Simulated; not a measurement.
# ScMo: a trial structure relaxed, part 2 of 2

Where does ScMo go from the start given, caesium chloride type (Pm-3m, No. 221)?

DFT PBE, scalar-relativistic, plane waves, PAW. The steps go on from the part before.

## Step 4: Relaxing cell and atoms

Input file input.yaml:

```yaml
crystal:
  lattice:
    - [3.3226522696, 0.0, 0.0]
    - [0.0, 3.3226522696, 0.0]
    - [0.0, 0.0, 3.3226522696]
  atoms:
    - { symbol: Sc, position: [0.0, 0.0, 0.0] }
    - { symbol: Mo, position: [0.5, 0.5, 0.5] }
basis:
  ecutwfc: 420
kpoints:
  mp_grid: { grid: [16, 16, 16] }
hamiltonian:
  xc: pbe
scf:
  occupations: { method: gaussian, width: 0.1 }
output:
  forces: true
  stress: true
  eigenvalues: true
relax:
  adjacent_minimum: "off"
  f_tol: 0.01
  max_steps: 80
  cell: { stress_tol: 0.05 }
```

Launch:

```sh
> dft run input.yaml --threads 1 --pin off --max-ram 2560MiB --backend cpu --events-out ev --progress --plain --runs-dir out
```

Output (excerpt; [...] marks lines left out):

```text
Warning: RAYON_NUM_THREADS=1 ignored (pool sized by the plan → 1); use --threads N
[...]
Pseudopotentials: kind: paw
Pseudopotential: Sc, paw, valence charge 11, recommended cutoff 420 eV (normal), Sc.paw
Pseudopotential: Mo, paw, valence charge 14, recommended cutoff 420 eV (normal), Mo.paw
Functional definition: PBE
[...]
Crystal: 2 atoms, lattice volume = 36.682 Å³
Basis set: ecut = 420 eV, 739 PW (Γ), exchange–correlation on 48×48×48 points (8 copies of the dense FFT grid, shifted against one another)
Bands: 17, of which v1, the nominal top of the filled ones, is band 13 counted from 1 (12 counted from 0)
Symmetry: 48 space group operations
Space group: Pm-3m (ITA 221), of the structure as read, at distance tolerance 3.3e-5 Å
k-points: 165 of 4096
[...]
SCF iter   1: F=—  HF=-7091.055660 eV  |F-HF|=—  |Δ(HF+E_count)|=         —  Δρ=4.36e-3  dr2=7.19e-3  ethr=1.77e-3  ⟨swp⟩=4.7  Hψ=11789  notcnv=0
[...]
       -0.006606       0.000000       0.000000
        0.000000      -0.006606       0.000000
        0.000000       0.000000      -0.006606
  P = ⅓ Tr σ = -0.0066 GPa (-0.066 kbar)
--- Band table (eV; the first three rows and the last of 165) ---
  k-point 0: bands = ["-45.2377", "-33.3579", "-19.2822", "-19.2822", "-19.2822", "-11.9379", "-11.9379", "-11.9379", "9.2648", "12.0501", "12.0501", "15.5407", "15.5407", "15.5407", "18.4378", "18.4378", "20.1748"]
[...]
--- Relaxed structure (3 steps of the walk, 2 accepted, 1 SCFs on fresh bases) ---
  F+E_penalty+E_count = -7091.05577264 eV   max|allowed force component| = 2.695e-30 eV/Å   (the final SCF, on the basis selected at the relaxed cell)
  cell:  # Å, volume = 36.4854 Å³
    - [3.3167004245094436, -6.419766481290786e-35, 0.0]
    - [6.419766481290786e-35, 3.3167004245094436, -4.012354050806741e-36]
    - [6.419766481290786e-35, -4.012354050806741e-36, 3.3167004245094436]
  atoms:
    - { symbol: Sc, position: [-1.0543523295724784e-46, -4.393134706551993e-48, 1.317940411965598e-47] }
    - { symbol: Mo, position: [0.5, 0.5, 0.5] }
```

Wall time 37 s (1 thread of Arm Neoverse N1, shared host); peak memory 0.39 GiB.

Step by step:

| step | E - E(step 1) (eV/cell) | largest force component (eV/Å) | pressure (GPa) | volume (Å³) |
| --- | --- | --- | --- | --- |
| 1 | 0.0000 | 0.0000 | -0.63 | 36.68 |
| 2 | 0.0004 | 0.0000 | 0.97 | 36.19 |
| 3 | -0.0004 | 0.0000 | -0.01 | 36.49 |
| 4 | -0.0004 | 0.0000 | -0.01 | 36.49 |

Step 1 is the start. Step 4 repeats the geometry before it on a plane-wave basis chosen anew for that cell, so its energy need not be comparable with the rows above. Step 2 was tried and not accepted.

|  | before | after | change |
| --- | --- | --- | --- |
| a (Å) | 3.323 | 3.317 | -0.2 % |
| b (Å) | 3.323 | 3.317 | -0.2 % |
| c (Å) | 3.323 | 3.317 | -0.2 % |
| volume (Å³/atom) | 18.34 | 18.24 | -0.5 % |
| shortest distance (Å) | 2.878 | 2.872 | -0.2 % |
| space group (0.01 Å) | Pm-3m | Pm-3m | same |

Forces and stress were held to the start's 48 operations: a distortion of lower symmetry was not tested.

## Step 5: Results

The summary covers parts 1 to 2. Changes of volume or cell count from the first structure of part 1.

Formation energies count from the elements, computed with the same settings in runs not shown here.

| quantity | value |
| --- | --- |
| cell | a = 3.317 Å, b = 3.317 Å, c = 3.317 Å, α = 90.00°, β = 90.00°, γ = 90.00° |
| space group | Pm-3m (No. 221) |
| volume | 18.24 Å³/atom |
| gap on the mesh | none (metal) |
| formation energy from the elements | +0.394 eV/atom |

What this shows: The space group stayed Pm-3m, and from the first guess the volume went from 17.47 to 18.24 Å³/atom. The formation energy of +0.39 eV/atom is positive, so the elements lie lower than this structure; another structure of the compound can lie lower.
